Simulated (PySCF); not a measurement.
# C₂H₈BNO₂: core binding energies at several levels of theory, part 3 of 4

PySCF 2.14.0. Atoms count from 0.

## 7. Core holes by ΔSCF: HF, X2C

The job: settings as JSON, then the geometry in Å.

```
{"job": {"kind": "xps", "xc": "HF"}, "charge": 0, "multiplicity": 1}
C     -2.317496     0.137141    -0.646371
O     -1.533912     1.274541    -0.409086
C     -0.190828     1.017636    -0.296001
O      0.070461     0.227922     0.825974
B      1.328611    -0.184735     1.164275
N      2.478221     0.147061     0.427759
H     -2.279017    -0.570171     0.198611
H     -1.991245    -0.394381    -1.562230
H     -3.353313     0.474245    -0.785190
H      0.307360     1.999818    -0.206316
H      0.189311     0.498799    -1.206717
H      1.430670    -0.871260     2.154313
H      3.391048    -0.178093     0.711850
H      2.494544     0.714813    -0.408297
```

With the program's defaults for keys left out, this is: delta-SCF UKS HF, pcX-2 on the ionised atom, pcseg-1 elsewhere, spin-free X2C.

Output:

```text
ground state, core basis on atom 0 (C), 155 functions
  cycle   1  E = -309.31059447  |g| = 6.90e-01
  cycle   2  E = -309.40515936  |g| = 3.47e-01
  cycle   3  E = -309.42759952  |g| = 7.07e-02
  cycle   4  E = -309.42896410  |g| = 1.64e-02
  cycle   5  E = -309.42904234  |g| = 3.95e-03
  cycle   6  E = -309.42904775  |g| = 1.13e-03
  cycle   7  E = -309.42904825  |g| = 4.10e-04
  E(ground) = -309.42904825 Eh
hole in C 1s of atom 0
  cycle   1  E = -298.15414775  |g| = 1.48e+00
  cycle   2  E = -298.50910016  |g| = 7.53e-01
  cycle   3  E = -298.68669411  |g| = 1.19e-01
  cycle   4  E = -298.69222854  |g| = 3.61e-02
  cycle   5  E = -298.69301132  |g| = 1.83e-02
  cycle   6  E = -298.69359364  |g| = 1.11e-02
  cycle   7  E = -298.69393247  |g| = 4.68e-03
  cycle   8  E = -298.69398455  |g| = 2.00e-03
  cycle   9  E = -298.69399209  |g| = 9.53e-04
  cycle  10  E = -298.69399366  |g| = 5.16e-04
  cycle  11  E = -298.69399420  |g| = 2.20e-04
  E(ion) = -298.69399420 Eh   <S^2> = 0.7950   hole on atom = 1.000   binding energy = 292.116 eV
ground state, core basis on atom 1 (O), 155 functions
  cycle   1  E = -309.46135618  |g| = 3.66e-02
  cycle   2  E = -309.46146274  |g| = 6.84e-03
  cycle   3  E = -309.46146995  |g| = 3.82e-03
  cycle   4  E = -309.46147238  |g| = 4.46e-04
  E(ground) = -309.46147238 Eh
hole in O 1s of atom 1
  cycle   1  E = -288.88522436  |g| = 2.20e+00
  cycle   2  E = -289.40039729  |g| = 1.17e+00
  cycle   3  E = -289.69057830  |g| = 1.13e-01
  cycle   4  E = -289.69425942  |g| = 2.52e-02
  cycle   5  E = -289.69463185  |g| = 1.42e-02
  cycle   6  E = -289.69481153  |g| = 6.05e-03
  cycle   7  E = -289.69485432  |g| = 2.10e-03
  cycle   8  E = -289.69485946  |g| = 6.49e-04
  cycle   9  E = -289.69485996  |g| = 2.13e-04
  E(ion) = -289.69485996 Eh   <S^2> = 0.7692   hole on atom = 1.000   binding energy = 537.877 eV
ground state, core basis on atom 2 (C), 155 functions
  cycle   1  E = -309.43327520  |g| = 4.52e-02
  cycle   2  E = -309.43350104  |g| = 2.38e-02
  cycle   3  E = -309.43359702  |g| = 3.66e-03
  cycle   4  E = -309.43360000  |g| = 6.14e-04
  cycle   5  E = -309.43360013  |g| = 2.76e-04
  E(ground) = -309.43360013 Eh
hole in C 1s of atom 2
  cycle   1  E = -298.09233894  |g| = 1.49e+00
  cycle   2  E = -298.41251200  |g| = 8.28e-01
  cycle   3  E = -298.62510386  |g| = 1.44e-01
  cycle   4  E = -298.63315677  |g| = 3.93e-02
  cycle   5  E = -298.63413369  |g| = 2.01e-02
  cycle   6  E = -298.63477344  |g| = 1.28e-02
  cycle   7  E = -298.63523272  |g| = 5.72e-03
  cycle   8  E = -298.63532750  |g| = 2.04e-03
  cycle   9  E = -298.63533536  |g| = 8.75e-04
  cycle  10  E = -298.63533656  |g| = 4.43e-04
  E(ion) = -298.63533656 Eh   <S^2> = 0.8019   hole on atom = 1.000   binding energy = 293.836 eV
ground state, core basis on atom 3 (O), 155 functions
  cycle   1  E = -309.46082361  |g| = 3.69e-02
  cycle   2  E = -309.46093375  |g| = 7.71e-03
  cycle   3  E = -309.46094225  |g| = 4.53e-03
  cycle   4  E = -309.46094562  |g| = 5.05e-04
  cycle   5  E = -309.46094574  |g| = 1.93e-04
  E(ground) = -309.46094574 Eh
hole in O 1s of atom 3
  cycle   1  E = -288.89176944  |g| = 2.21e+00
  cycle   2  E = -289.41311449  |g| = 1.16e+00
  cycle   3  E = -289.70043569  |g| = 1.13e-01
  cycle   4  E = -289.70404857  |g| = 2.99e-02
  cycle   5  E = -289.70447921  |g| = 1.43e-02
  cycle   6  E = -289.70466447  |g| = 5.14e-03
  cycle   7  E = -289.70469430  |g| = 1.70e-03
  cycle   8  E = -289.70469729  |g| = 6.48e-04
  cycle   9  E = -289.70469771  |g| = 2.41e-04
  E(ion) = -289.70469771 Eh   <S^2> = 0.7679   hole on atom = 1.000   binding energy = 537.595 eV
ground state, core basis on atom 4 (B), 155 functions
  cycle   1  E = -309.42561173  |g| = 4.43e-02
  cycle   2  E = -309.42584256  |g| = 2.54e-02
  cycle   3  E = -309.42595185  |g| = 3.30e-03
  cycle   4  E = -309.42595456  |g| = 6.27e-04
  cycle   5  E = -309.42595468  |g| = 2.54e-04
  E(ground) = -309.42595468 Eh
hole in B 1s of atom 4
  cycle   1  E = -301.80753904  |g| = 1.16e+00
  cycle   2  E = -302.09763537  |g| = 4.72e-01
  cycle   3  E = -302.18159736  |g| = 1.30e-01
  cycle   4  E = -302.18831010  |g| = 3.07e-02
  cycle   5  E = -302.18891837  |g| = 1.34e-02
  cycle   6  E = -302.18925163  |g| = 8.84e-03
  cycle   7  E = -302.18946644  |g| = 6.04e-03
  cycle   8  E = -302.18959833  |g| = 3.72e-03
  cycle   9  E = -302.18967424  |g| = 2.64e-03
  cycle  10  E = -302.18971433  |g| = 1.80e-03
  cycle  11  E = -302.18974088  |g| = 1.07e-03
  cycle  12  E = -302.18974866  |g| = 6.23e-04
  cycle  13  E = -302.18975128  |g| = 2.88e-04
  E(ion) = -302.18975128 Eh   <S^2> = 0.8027   hole on atom = 1.000   binding energy = 196.907 eV
ground state, core basis on atom 5 (N), 155 functions
  cycle   1  E = -309.43937549  |g| = 2.86e-02
  cycle   2  E = -309.43944007  |g| = 4.83e-03
  cycle   3  E = -309.43944430  |g| = 2.89e-03
  cycle   4  E = -309.43944592  |g| = 3.99e-04
  E(ground) = -309.43944592 Eh
hole in N 1s of atom 5
  cycle   1  E = -293.87652865  |g| = 1.84e+00
  cycle   2  E = -294.31568040  |g| = 9.62e-01
  cycle   3  E = -294.55267918  |g| = 1.03e-01
  cycle   4  E = -294.55630992  |g| = 2.81e-02
  cycle   5  E = -294.55677397  |g| = 1.57e-02
  cycle   6  E = -294.55706865  |g| = 5.96e-03
  cycle   7  E = -294.55712583  |g| = 1.92e-03
  cycle   8  E = -294.55713077  |g| = 8.70e-04
  cycle   9  E = -294.55713145  |g| = 2.31e-04
  E(ion) = -294.55713145 Eh   <S^2> = 0.7737   hole on atom = 1.000   binding energy = 404.968 eV
```

It took 27 s on 1 thread of Arm Neoverse V2, shared host; peak memory 0.61 GiB.

The holes in one table. −ε is the ground-state orbital energy:

```tsv
hole	stands for	environment	ΔSCF (eV)	−ε (eV)	⟨S²⟩
C1s on C0	C0	methyl carbon bonded to O	292.12	306.8	0.795
O1s on O1	O1	ether oxygen	537.88	559.9	0.769
C1s on C2	C2	sp3 carbon bearing two oxygens	293.84	308.6	0.802
O1s on O3	O3	oxygen bonded to C, B	537.59	559.7	0.768
B1s on B4	B4	boron bonded to N, O, H	196.91	207.3	0.803
N1s on N5	N5	nitrogen bonded to B, 2 H	404.97	423.5	0.774
```

## 8. Core holes by ΔSCF: SCAN, X2C

Settings changed since step 7:

```diff
@@ -1,2 +1,2 @@
-{"job": {"kind": "xps", "xc": "HF"}, "charge": 0, "multiplicity": 1}
+{"job": {"kind": "xps", "basis": "pcX-1"}, "charge": 0, "multiplicity": 1}
 C     -2.317496     0.137141    -0.646371
```

Level: delta-SCF UKS SCAN, pcX-1 on the ionised atom, pcseg-1 elsewhere, spin-free X2C.

Output:

```text
ground state, core basis on atom 0 (C), 134 functions
  cycle   1  E = -310.98613180  |g| = 7.82e-01
  cycle   2  E = -310.78795137  |g| = 1.27e+00
  cycle   3  E = -311.10312217  |g| = 1.48e-01
  cycle   4  E = -311.10672247  |g| = 6.50e-02
  cycle   5  E = -311.10755457  |g| = 2.04e-02
  cycle   6  E = -311.10764357  |g| = 6.14e-03
  cycle   7  E = -311.10765004  |g| = 2.10e-03
  cycle   8  E = -311.10765200  |g| = 4.78e-04
  E(ground) = -311.12435592 Eh
hole in C 1s of atom 0
  cycle   1  E = -299.82790773  |g| = 1.49e+00
  cycle   2  E = -296.89522301  |g| = 2.42e+00
  cycle   3  E = -299.87835774  |g| = 1.05e+00
  cycle   4  E = -300.30991374  |g| = 3.80e-01
  cycle   5  E = -300.36104224  |g| = 1.64e-01
  cycle   6  E = -300.36916873  |g| = 6.73e-02
  cycle   7  E = -300.37101004  |g| = 1.61e-02
  cycle   8  E = -300.37112064  |g| = 7.72e-03
  cycle   9  E = -300.37114670  |g| = 3.40e-03
  cycle  10  E = -300.37115143  |g| = 1.31e-03
  cycle  11  E = -300.37115429  |g| = 4.46e-04
  E(ion) = -300.38687058 Eh   <S^2> = 0.7715   hole on atom = 1.000   binding energy = 292.182 eV
ground state, core basis on atom 1 (O), 134 functions
  cycle   1  E = -311.10893745  |g| = 4.03e-02
  cycle   2  E = -311.10874117  |g| = 4.49e-02
  cycle   3  E = -311.10925183  |g| = 4.40e-03
  cycle   4  E = -311.10925446  |g| = 3.24e-03
  cycle   5  E = -311.10925463  |g| = 4.24e-04
  E(ground) = -311.12416723 Eh
hole in O 1s of atom 1
  cycle   1  E = -290.50790994  |g| = 2.22e+00
  cycle   2  E = -287.69238849  |g| = 2.80e+00
  cycle   3  E = -290.71893151  |g| = 1.09e+00
  cycle   4  E = -291.26618027  |g| = 3.50e-01
  cycle   5  E = -291.29115700  |g| = 2.10e-01
  cycle   6  E = -291.30762084  |g| = 8.18e-02
  cycle   7  E = -291.31012502  |g| = 1.54e-02
  cycle   8  E = -291.31021247  |g| = 6.08e-03
  cycle   9  E = -291.31022717  |g| = 1.15e-03
  cycle  10  E = -291.31022825  |g| = 5.27e-04
  cycle  11  E = -291.31022856  |g| = 1.50e-04
  E(ion) = -291.32645847 Eh   <S^2> = 0.7615   hole on atom = 1.000   binding energy = 538.723 eV
ground state, core basis on atom 2 (C), 134 functions
  cycle   1  E = -311.10727369  |g| = 3.31e-02
  cycle   2  E = -311.10709646  |g| = 4.11e-02
  cycle   3  E = -311.10747069  |g| = 4.37e-03
  cycle   4  E = -311.10747252  |g| = 3.36e-03
  cycle   5  E = -311.10747409  |g| = 4.89e-04
  E(ground) = -311.12359822 Eh
hole in C 1s of atom 2
  cycle   1  E = -299.76655556  |g| = 1.50e+00
  cycle   2  E = -298.19516351  |g| = 2.35e+00
  cycle   3  E = -300.23841778  |g| = 4.18e-01
  cycle   4  E = -300.28515760  |g| = 2.64e-01
  cycle   5  E = -300.30786908  |g| = 1.18e-01
  cycle   6  E = -300.31325441  |g| = 2.41e-02
  cycle   7  E = -300.31354603  |g| = 6.12e-03
  cycle   8  E = -300.31356938  |g| = 4.28e-03
  cycle   9  E = -300.31358160  |g| = 2.01e-03
  cycle  10  E = -300.31358434  |g| = 9.08e-04
  cycle  11  E = -300.31358495  |g| = 3.26e-04
  E(ion) = -300.32884315 Eh   <S^2> = 0.7747   hole on atom = 1.000   binding energy = 293.740 eV
ground state, core basis on atom 3 (O), 134 functions
  cycle   1  E = -311.11028532  |g| = 4.18e-02
  cycle   2  E = -311.10997816  |g| = 5.18e-02
  cycle   3  E = -311.11060762  |g| = 9.35e-03
  cycle   4  E = -311.11061502  |g| = 7.39e-03
  cycle   5  E = -311.11062472  |g| = 6.14e-04
  cycle   6  E = -311.11062403  |g| = 1.54e-04
  E(ground) = -311.12496419 Eh
hole in O 1s of atom 3
  cycle   1  E = -290.51109977  |g| = 2.22e+00
  cycle   2  E = -289.71718912  |g| = 2.36e+00
  cycle   3  E = -291.13899498  |g| = 6.91e-01
  cycle   4  E = -291.23817834  |g| = 4.63e-01
  cycle   5  E = -291.32132051  |g| = 6.33e-02
  cycle   6  E = -291.32246971  |g| = 2.60e-02
  cycle   7  E = -291.32274448  |g| = 8.33e-03
  cycle   8  E = -291.32276976  |g| = 3.82e-03
  cycle   9  E = -291.32277582  |g| = 9.12e-04
  cycle  10  E = -291.32277666  |g| = 2.47e-04
  E(ion) = -291.33886198 Eh   <S^2> = 0.7617   hole on atom = 1.000   binding energy = 538.407 eV
ground state, core basis on atom 4 (B), 134 functions
  cycle   1  E = -311.10844153  |g| = 3.55e-02
  cycle   2  E = -311.10816381  |g| = 4.88e-02
  cycle   3  E = -311.10858409  |g| = 1.08e-02
  cycle   4  E = -311.10860275  |g| = 4.05e-03
  cycle   5  E = -311.10860665  |g| = 7.62e-04
  cycle   6  E = -311.10860470  |g| = 2.14e-04
  E(ground) = -311.12666129 Eh
hole in B 1s of atom 4
  cycle   1  E = -303.49728640  |g| = 1.17e+00
  cycle   2  E = -301.35928316  |g| = 1.99e+00
  cycle   3  E = -303.57524281  |g| = 8.42e-01
  cycle   4  E = -303.84427211  |g| = 2.76e-01
  cycle   5  E = -303.87314370  |g| = 1.73e-01
  cycle   6  E = -303.88399962  |g| = 8.92e-02
  cycle   7  E = -303.88706893  |g| = 3.80e-02
  cycle   8  E = -303.88768486  |g| = 1.13e-02
  cycle   9  E = -303.88779050  |g| = 5.79e-03
  cycle  10  E = -303.88782838  |g| = 3.88e-03
  cycle  11  E = -303.88784842  |g| = 1.46e-03
  cycle  12  E = -303.88785264  |g| = 4.98e-04
  E(ion) = -303.90637024 Eh   <S^2> = 0.7941   hole on atom = 1.000   binding energy = 196.474 eV
ground state, core basis on atom 5 (N), 134 functions
  cycle   1  E = -311.10837782  |g| = 3.46e-02
  cycle   2  E = -311.10795275  |g| = 5.41e-02
  cycle   3  E = -311.10855925  |g| = 6.96e-03
  cycle   4  E = -311.10856144  |g| = 5.98e-03
  cycle   5  E = -311.10856767  |g| = 5.08e-04
  cycle   6  E = -311.10856850  |g| = 1.30e-04
  E(ground) = -311.12348089 Eh
hole in N 1s of atom 5
  cycle   1  E = -295.53213425  |g| = 1.85e+00
  cycle   2  E = -293.04028267  |g| = 2.50e+00
  cycle   3  E = -295.76965337  |g| = 1.01e+00
  cycle   4  E = -296.16914990  |g| = 3.39e-01
  cycle   5  E = -296.20720598  |g| = 1.28e-01
  cycle   6  E = -296.21230965  |g| = 5.09e-02
  cycle   7  E = -296.21331740  |g| = 1.86e-02
  cycle   8  E = -296.21343599  |g| = 7.43e-03
  cycle   9  E = -296.21345915  |g| = 1.13e-03
  cycle  10  E = -296.21346029  |g| = 5.38e-04
  cycle  11  E = -296.21346093  |g| = 1.70e-04
  E(ion) = -296.22802170 Eh   <S^2> = 0.7632   hole on atom = 1.000   binding energy = 405.326 eV
```

It took 32 s on 1 thread of Arm Neoverse V2, shared host; peak memory 0.45 GiB.

Binding energies by hole, beside the orbital energy of the ground state; the difference holds orbital relaxation and, for a density functional, its self-interaction error:

```tsv
hole	stands for	environment	ΔSCF (eV)	−ε (eV)	⟨S²⟩
C1s on C0	C0	methyl carbon bonded to O	292.18	274.6	0.771
O1s on O1	O1	ether oxygen	538.72	516.6	0.761
C1s on C2	C2	sp3 carbon bearing two oxygens	293.74	276.2	0.775
O1s on O3	O3	oxygen bonded to C, B	538.41	516.5	0.762
B1s on B4	B4	boron bonded to N, O, H	196.47	180.2	0.794
N1s on N5	N5	nitrogen bonded to B, 2 H	405.33	385.7	0.763
```

[end of part 3 of 4]
